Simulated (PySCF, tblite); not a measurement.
**CH₁₀AsGe₂N: geometry, infrared bands and NMR shifts**

What infrared bands and NMR shifts should CH₁₀AsGe₂N (`[GeH3][NH][CH2][GeH2][AsH2]`) show?

Computed with tblite 0.8.0 and PySCF 2.14.0, with density-fitted response routines of our own, on a single molecule in the gas phase. Atoms count from 0, in the outputs and in this text.

## (1) Starting geometry

15 atoms, charge 0, multiplicity 1; geometry from: force field or distance geometry start.

Bonds of the start (Å): Ge0–N1 1.87, N1–C2 1.48, C2–Ge3 1.94, Ge3–As4 2.40, Ge0–H5 1.54, Ge0–H6 1.57, Ge0–H7 1.54, N1–H8 1.05, C2–H9 1.09, C2–H10 1.11, Ge3–H11 1.53, Ge3–H12 1.57, As4–H13 1.58, As4–H14 1.57.

## (2) Geometry optimisation with GFN2-xTB

Job settings and geometry (Å):

```
{"job": {"kind": "relax", "xc": "GFN2-xTB", "basis": "xTB"}, "charge": 0, "multiplicity": 1}
Ge    -2.308700     0.427700    -0.034300
N     -1.329500    -0.847000    -0.982000
C     -0.273800    -1.338600    -0.072700
Ge     0.900600     0.099400     0.499500
As     3.198300    -0.419300     0.064100
H     -1.399700     1.601000     0.372900
H     -2.846200    -0.253400     1.271100
H     -3.461300     0.917900    -0.923500
H     -0.851500    -0.375800    -1.792900
H      0.264900    -2.172500    -0.518600
H     -0.829900    -1.700700     0.820000
H      0.568100     1.445200    -0.144300
H      0.740700     0.211200     2.057600
H      4.061400     0.663100     0.815300
H      3.562200    -0.261500    -1.454200
```

Started as:

```
> OMP_NUM_THREADS=1 python probes_run.py task.json out
```

This one command runs all jobs of the session in turn.

What it wrote:

```text
step      E/eV     max force
  0    -444.13091    1.992
  1    -444.33423    1.711
  2    -444.68367    1.503
  3    -444.84637    1.403
  4    -444.95924    1.045
  5    -445.04400    0.670
  6    -445.09538    0.508
  7    -445.12287    0.520
  8    -445.15171    0.418
  9    -445.17857    0.597
 10    -445.20296    0.464
 11    -445.21943    0.333
 12    -445.23365    0.258
 13    -445.24700    0.362
 14    -445.25931    0.352
 15    -445.27127    0.296
 16    -445.27850    0.163
 17    -445.28182    0.146
 18    -445.28421    0.110
 19    -445.28628    0.146
 20    -445.28832    0.133
 21    -445.29038    0.130
 22    -445.29265    0.153
 23    -445.29519    0.152
 24    -445.29762    0.149
 25    -445.29949    0.116
 26    -445.30097    0.102
 27    -445.30257    0.101
 28    -445.30455    0.132
 29    -445.30665    0.134
 30    -445.30829    0.106
 31    -445.30945    0.093
 32    -445.31048    0.091
 33    -445.31143    0.097
 34    -445.31221    0.100
 35    -445.31281    0.073
 36    -445.31331    0.058
 37    -445.31384    0.068
 38    -445.31441    0.074
 39    -445.31495    0.053
 40    -445.31540    0.056
 41    -445.31585    0.063
 42    -445.31641    0.103
 43    -445.31715    0.119
 44    -445.31805    0.099
 45    -445.31904    0.083
 46    -445.32007    0.088
 47    -445.32121    0.104
 48    -445.32249    0.107
 49    -445.32370    0.104
 50    -445.32466    0.086
 51    -445.32547    0.087
 52    -445.32636    0.084
 53    -445.32752    0.107
 54    -445.32878    0.110
 55    -445.32967    0.068
 56    -445.33015    0.065
 57    -445.33053    0.067
 58    -445.33102    0.076
 59    -445.33167    0.079
 60    -445.33233    0.051
 61    -445.33288    0.064
 62    -445.33338    0.066
 63    -445.33396    0.067
 64    -445.33474    0.064
 65    -445.33551    0.068
 66    -445.33604    0.055
 67    -445.33639    0.053
 68    -445.33668    0.045
 69    -445.33705    0.068
 70    -445.33761    0.075
 71    -445.33821    0.050
 72    -445.33860    0.051
 73    -445.33892    0.035
 74    -445.33928    0.050
 75    -445.33970    0.056
 76    -445.34021    0.063
 77    -445.34076    0.059
 78    -445.34132    0.054
 79    -445.34169    0.043
 80    -445.34197    0.038
 81    -445.34217    0.037
 82    -445.34235    0.038
 83    -445.34255    0.046
 84    -445.34279    0.043
 85    -445.34302    0.037
 86    -445.34317    0.030
 87    -445.34328    0.028
 88    -445.34342    0.035
 89    -445.34367    0.052
 90    -445.34426    0.077
 91    -445.34540    0.116
 92    -445.34706    0.133
 93    -445.34873    0.127
 94    -445.35030    0.088
 95    -445.35128    0.072
 96    -445.34839    0.327
 97    -445.35258    0.060
 98    -445.35320    0.051
 99    -445.35502    0.177
100    -445.35597    0.062
101    -445.35661    0.055
102    -445.35806    0.062
103    -445.35839    0.037
104    -445.35857    0.032
105    -445.35891    0.037
106    -445.35923    0.038
107    -445.35984    0.041
108    -445.36035    0.043
109    -445.36072    0.036
110    -445.36093    0.043
111    -445.36112    0.031
112    -445.36139    0.037
113    -445.36176    0.063
114    -445.36222    0.074
115    -445.36277    0.067
116    -445.36308    0.062
117    -445.36342    0.028
118    -445.36352    0.031
119    -445.36367    0.031
120    -445.36383    0.039
121    -445.36414    0.033
122    -445.36460    0.041
123    -445.36501    0.049
124    -445.36348    0.174
125    -445.36527    0.067
126    -445.36539    0.052
127    -445.36558    0.028
128    -445.36574    0.025
129    -445.36586    0.026
130    -445.36604    0.031
131    -445.36618    0.032
132    -445.36635    0.030
133    -445.36652    0.034
134    -445.36669    0.032
135    -445.36682    0.023
136    -445.36691    0.019
137    -445.36698    0.018
138    -445.36704    0.019
139    -445.36710    0.020
140    -445.36720    0.023
141    -445.36734    0.031
142    -445.36753    0.051
143    -445.36774    0.060
144    -445.36793    0.075
145    -445.36820    0.054
146    -445.36849    0.024
147    -445.36868    0.024
148    -445.36885    0.039
149    -445.36904    0.039
150    -445.36923    0.032
151    -445.36940    0.034
152    -445.36949    0.040
153    -445.36970    0.031
154    -445.36987    0.034
155    -445.37004    0.025
156    -445.37011    0.020
157    -445.37019    0.014
158    -445.37023    0.011
159    -445.37025    0.009
```

Hardware: 1 thread of Arm Neoverse V1, shared host.

Relaxation path: (not every step is listed)

| step | energy from step 0 (eV) | largest force (eV/Å) |
| --- | --- | --- |
| 0 | 0.0000 | 1.9917 |
| 1 | -0.2033 | 1.7110 |
| 2 | -0.5528 | 1.5027 |
| 3 | -0.7155 | 1.4029 |
| 4 | -0.8283 | 1.0449 |
| 5 | -0.9131 | 0.6700 |
| 6 | -0.9645 | 0.5082 |
| 7 | -0.9920 | 0.5198 |
| 8 | -1.0208 | 0.4175 |
| 22 | -1.1617 | 0.1530 |
| 36 | -1.1824 | 0.0583 |
| 50 | -1.1938 | 0.0856 |
| 64 | -1.2038 | 0.0636 |
| 78 | -1.2104 | 0.0539 |
| 92 | -1.2162 | 0.1332 |
| 106 | -1.2283 | 0.0383 |
| 120 | -1.2329 | 0.0392 |
| 134 | -1.2358 | 0.0315 |
| 148 | -1.2379 | 0.0391 |
| 154 | -1.2390 | 0.0345 |
| 155 | -1.2391 | 0.0247 |
| 156 | -1.2392 | 0.0195 |
| 157 | -1.2393 | 0.0141 |
| 158 | -1.2393 | 0.0112 |
| 159 | -1.2393 | 0.0091 |

Distances of close pairs at the start and the end, largest changes first:

| bond | before (Å) | after (Å) | change (Å) |
| --- | --- | --- | --- |
| As4–H13 | 1.575 | 1.500 | -0.075 |
| Ge0–H6 | 1.567 | 1.495 | -0.073 |
| C2–Ge3 | 1.943 | 2.011 | +0.068 |
| As4–H14 | 1.569 | 1.504 | -0.066 |
| Ge0–N1 | 1.866 | 1.808 | -0.058 |
| Ge3–H12 | 1.570 | 1.524 | -0.046 |
| Ge0–H7 | 1.536 | 1.492 | -0.044 |
| N1–H8 | 1.053 | 1.012 | -0.040 |

The next job starts from the end point, and lists it.

## (3) Infrared spectrum with GFN2-xTB

Job settings and geometry (Å):

```
{"job": {"kind": "ir", "xc": "GFN2-xTB", "basis": "xTB"}, "charge": 0, "multiplicity": 1}
Ge    -2.630450     0.126445     0.278623
N     -1.317797    -0.274866    -0.897589
C     -0.064666    -0.851439    -0.469290
Ge     1.317686     0.439412     0.213163
As     3.281447    -0.589087     1.125213
H     -2.311927     1.174925     1.315443
H     -2.936321    -1.156755     0.981904
H     -3.774422     0.580367    -0.565313
H     -1.164925     0.414508    -1.622823
H      0.381348    -1.410734    -1.303113
H     -0.280606    -1.579293     0.318439
H      1.572703     1.429059    -0.921196
H      0.632202     1.346673     1.228105
H      4.162958     0.092203     0.120853
H      3.128356    -1.744737     0.175666
```

What it wrote:

```text
mode    cm-1     km/mol
  1     -42.8      1.89
  2      17.5      0.00
  3      57.6      0.30
  4      62.6      0.85
  5     112.4      1.23
  6     194.9      2.29
  7     240.4      2.23
  8     282.3      3.48
  9     324.0     27.66
 10     496.6     81.99
 11     519.4     74.20
 12     546.5     65.61
 13     559.6     81.83
 14     565.7    150.81
 15     631.9    245.97
 16     640.8    197.93
 17     666.8     78.71
 18     695.0    210.90
 19     773.2    183.03
 20     809.6     29.05
 21     816.1    110.44
 22     854.7    136.69
 23     873.2    328.59
 24    1007.0    136.74
 25    1099.1    102.06
 26    1131.6     56.25
 27    1247.6      5.69
 28    1337.7     54.50
 29    1454.1      1.26
 30    1785.2    289.14
 31    1859.0    350.02
 32    1890.9    618.23
 33    1912.4    351.08
 34    1920.9    781.95
 35    2021.7    386.55
 36    2082.2    463.60
 37    2855.2     71.64
 38    2921.7     43.04
 39    3380.8      3.03
```

Which atoms move in the most intense modes:

| cm⁻¹ | km/mol | atoms |
| --- | --- | --- |
| 873 | 328.6 | H12 48 %, H11 46 % |
| 1785 | 289.1 | H11 67 %, H12 32 % |
| 1859 | 350.0 | H12 63 %, H11 30 % |
| 1891 | 618.2 | H14 94 % |
| 1912 | 351.1 | H5 82 % |
| 1921 | 782.0 | H13 85 % |
| 2022 | 386.6 | H6 62 %, H7 30 % |
| 2082 | 463.6 | H7 65 %, H6 33 % |

## (4) NMR shieldings: PBE0/pcSseg-1

The job, as its differences from that of step 3:

```diff
@@ -1,2 +1,2 @@
-{"job": {"kind": "ir", "xc": "GFN2-xTB", "basis": "xTB"}, "charge": 0, "multiplicity": 1}
+{"job": {"kind": "nmr", "xc": "PBE0", "basis": "pcSseg-1"}, "charge": 0, "multiplicity": 1}
 Ge    -2.630450     0.126445     0.278623
```

With the program's defaults for keys left out, this is: GIAO PBE0/pcSseg-1 NMR shielding, non-relativistic, gas phase.

What it wrote:

```text
coarse grid: 57184 points
cycle   1  E = -6487.0298958901  dE = -1.933e+00  |g| = 1.374e+00  |ddm| = 3.692e+00
cycle   2  E = -6486.9572967303  dE =  7.260e-02  |g| = 1.347e+00  |ddm| = 1.256e+00
cycle   3  E = -6487.1245415031  dE = -1.672e-01  |g| = 2.665e-01  |ddm| = 9.956e-01
cycle   4  E = -6487.1376507122  dE = -1.311e-02  |g| = 9.347e-02  |ddm| = 2.988e-01
cycle   5  E = -6487.1392920530  dE = -1.641e-03  |g| = 1.329e-02  |ddm| = 8.680e-02
cycle   6  E = -6487.1393174569  dE = -2.540e-05  |g| = 3.089e-03  |ddm| = 1.199e-02
cycle   7  E = -6487.1393186769  dE = -1.220e-06  |g| = 9.027e-04  |ddm| = 3.196e-03
final grid: 115072 points
cycle   8  E = -6487.1393209560  dE = -5.362e-08  |g| = 1.136e-03  |ddm| = 2.767e-03
cycle   9  E = -6487.1393208552  dE =  1.008e-07  |g| = 1.471e-03  |ddm| = 1.884e-03
cycle  10  E = -6487.1393211249  dE = -2.697e-07  |g| = 8.029e-05  |ddm| = 1.003e-03
cycle  11  E = -6487.1393211262  dE = -1.281e-09  |g| = 2.235e-05  |ddm| = 9.247e-05
cycle  12  E = -6487.1393211263  dE = -1.110e-10  |g| = 5.478e-06  |ddm| = 2.598e-05
converged SCF energy = -6487.1393211263

GIAO shielding tensors (ppm)
atom      isotropic    diamagn.    paramagn.     s11        s22        s33       span
  0 Ge    1471.174    2756.012   -1284.838   1342.051   1407.664   1663.807    321.756
  1 N      248.233     324.954     -76.721    210.139    245.276    289.284     79.145
  2 C      144.421     246.981    -102.560    104.373    138.712    190.179     85.807
  3 Ge    1533.320    2757.671   -1224.350   1463.429   1485.517   1651.015    187.586
  4 As    2045.390    2876.954    -831.564   1898.110   2031.765   2206.296    308.186
  5 H       26.869      29.171      -2.302     19.049     23.923     37.636     18.587
  6 H       27.590      29.100      -1.510     21.119     23.088     38.564     17.445
  7 H       27.562      28.547      -0.985     20.543     22.540     39.602     19.060
  8 H       32.085      34.367      -2.282     21.796     32.576     41.884     20.088
  9 H       28.197      30.435      -2.239     20.906     29.729     33.956     13.051
 10 H       28.745      31.734      -2.989     22.451     31.117     32.666     10.215
 11 H       27.657      30.770      -3.113     20.366     23.765     38.842     18.476
 12 H       27.566      30.448      -2.882     20.136     24.290     38.273     18.137
 13 H       29.806      28.786       1.020     21.284     24.763     43.371     22.087
 14 H       30.234      29.349       0.885     21.738     26.602     42.362     20.624
```

Run time: 87 s. Hardware: 1 thread of Arm Neoverse V1, shared host; peak memory 0.9 GiB.

Shifts follow as δ = σ(reference) − σ, with reference shieldings (ppm) from runs at the same level and on the same kind of geometry: ¹H TMS 31.72, ¹³C TMS 186.9, ¹⁵N NH3 267.7, ⁷³Ge GeMe4 1331, ⁷⁵As AsH3 1989. The references are single molecules in the gas phase, so shifts against H2O, NH3, PH3, H3PO4 or CFCl3 are not on the usual liquid scales and can be off by tens of ppm. Shifts against hydride references such as AlH4− lie on their own scale. Atoms listed in one row are averaged.

| atoms | environment | σ (ppm) | δ (ppm) |
| --- | --- | --- | --- |
| C2 | sp3 CH2 bonded to Ge and N | 144.4 | 42.5 |
| H5, H6, H7 | hydrogen on a germanium bonded to N | 27.34 | 4.38 |
| H11, H12 | hydrogen on a germanium bonded to C, As | 27.61 | 4.11 |
| H9, H10 | hydrogen on an sp3 CH2 bonded to Ge and N | 28.47 | 3.25 |
| H13, H14 | hydrogen on an arsenic bonded to Ge | 30.02 | 1.70 |
| H8 | hydrogen on a nitrogen bonded to C, Ge | 32.09 | -0.37 |
| Ge0 | germanium bonded to N, 3 H | 1471 | -140 |
| Ge3 | germanium bonded to C, As, 2 H | 1533 | -202 |
| N1 | nitrogen bonded to C, Ge, H | 248.2 | 19.5 |
| As4 | arsenic bonded to Ge, 2 H | 2045 | -57 |

The run also stored atomic charges by several schemes (e):

| atoms | Mulliken | IAO | Hirshfeld | ESP fit |
| --- | --- | --- | --- | --- |
| Ge0 | 0.43 | 0.62 | 0.34 | 0.38 |
| N1 | -0.70 | -0.62 | -0.24 | -0.69 |
| C2 | -0.23 | -0.36 | -0.10 | -0.10 |
| Ge3 | 0.26 | 0.38 | 0.23 | 0.29 |
| As4 | -0.26 | -0.03 | 0.04 | -0.19 |

Mayer bond orders: Ge0–N1 0.90, N1–C2 0.94, C2–Ge3 0.93, Ge3–As4 0.95.

The fields below are evaluated on a grid from the run's orbitals.

Frontier orbitals at PBE0/pcSseg-1, with the share of their density that lies nearest to each atom:

| orbital | energy (eV) | lies on |
| --- | --- | --- |
| HOMO | -6.32 | N1 48 %; Ge3 10 %; C2 9 % |
| LUMO | 0.00 | As4 26 %; Ge3 13 %; H11, H13 about 11 % each |

ELF in a plane through or near 5 of the atoms.

Values, 10 rows by 14 columns:
```
0.00 0.00 0.00 0.00 0.00 0.00 0.00 0.00 0.00 0.00 0.00 0.00 0.00 0.00
0.00 0.00 0.00 0.00 0.00 0.00 0.10 0.01 0.00 0.00 0.00 0.00 0.00 0.00
0.00 0.00 0.00 0.01 0.02 0.19 1.00 0.93 0.03 0.98 0.59 0.00 0.00 0.00
0.00 0.01 0.14 0.26 0.30 0.36 0.99 0.96 0.22 1.00 0.85 0.03 0.00 0.00
0.00 0.05 0.55 0.21 0.56 0.35 0.25 0.13 0.13 0.29 0.23 0.17 0.01 0.00
0.00 0.03 0.35 0.22 0.25 0.48 0.38 0.45 0.06 0.19 0.26 0.17 0.01 0.00
0.00 0.00 0.14 0.97 0.93 0.05 0.39 1.00 0.05 0.64 0.90 0.09 0.00 0.00
0.00 0.00 0.08 0.96 0.94 0.01 0.15 0.95 0.03 0.09 0.46 0.02 0.00 0.00
0.00 0.00 0.00 0.01 0.00 0.00 0.00 0.01 0.00 0.00 0.00 0.00 0.00 0.00
0.00 0.00 0.00 0.00 0.00 0.00 0.00 0.00 0.00 0.00 0.00 0.00 0.00 0.00
```
The map spans 13.5 Å across and 8.8 Å up, centred on the molecule. Atoms in the plane (x, y in Å): As4 (-3.3, 0.1), H5 (2.4, 1.5), H10 (0.2, -1.3), H12 (-0.6, 1.8), H14 (-3.3, -1.3).

log10 of the density (e/Å³) in the same plane.

Ten even steps from '0' (-4.0) to '9' (1.6):
```
0000000000000000000000000000
0000000000011100000000000000
0000000001122221111110000000
0000001112233332222221000000
0001222233455543344433110000
0012333444466654455543210000
0023444555567654467654321000
0123456666666654467765331000
0134567766666544567765432100
0134568976666554568975432100
0123567866555655567865432100
0123456765555665556665432100
0023456765445776455654321000
0012346654335665444544321000
0001334543334554333333210000
0000223332223343222222100000
0000011211011222111110000000
0000000000000010000000000000
0000000000000000000000000000
0000000000000000000000000000
```
The map spans 13.5 Å across and 8.8 Å up, centred on the molecule. Atoms in the plane (x, y in Å): As4 (-3.3, 0.1), H5 (2.4, 1.5), H10 (0.2, -1.3), H12 (-0.6, 1.8), H14 (-3.3, -1.3).

On the surface of density 0.002 e/bohr³ the electrostatic potential runs from -1.11 V near N1 to 1.29 V near H8.

## (5) Summary of results

```
                                                              quantity                              value
                             strongest single infrared mode (GFN2-xTB)              1921 cm⁻¹, 782 km/mol
                                          zero-point energy (GFN2-xTB)                      58.1 kcal/mol
                                ¹³C shifts against TMS (PBE0/pcSseg-1)                           42.5 ppm
¹H shifts against TMS (PBE0/pcSseg-1, means over atoms taken as alike)  4.38, 4.11, 3.25, 1.70, -0.37 ppm
                             ⁷³Ge shifts against GeMe4 (PBE0/pcSseg-1)                     -140, -202 ppm
                                ¹⁵N shifts against NH3 (PBE0/pcSseg-1)                           19.5 ppm
                              ⁷⁵As shifts against AsH3 (PBE0/pcSseg-1)                            -57 ppm
                                 surface potential, least and greatest                 -1.11 V and 1.29 V
```

**Reading.** The optimisation took 159 steps and gained 1.239 eV; among the close pairs (by a distance rule), As4–H13 changed most, from 1.575 to 1.500 Å. The lowest mode is imaginary (43i cm⁻¹), so the xTB geometry is not a minimum. The strongest single mode, at 1921 cm⁻¹, moves mainly H13. Unscaled tight-binding wavenumbers are off by several per cent, some by more. Its intensities can rank the bands wrongly. Spin-orbit coupling is left out, which matters for shieldings and couplings at and beside the heavy atoms.
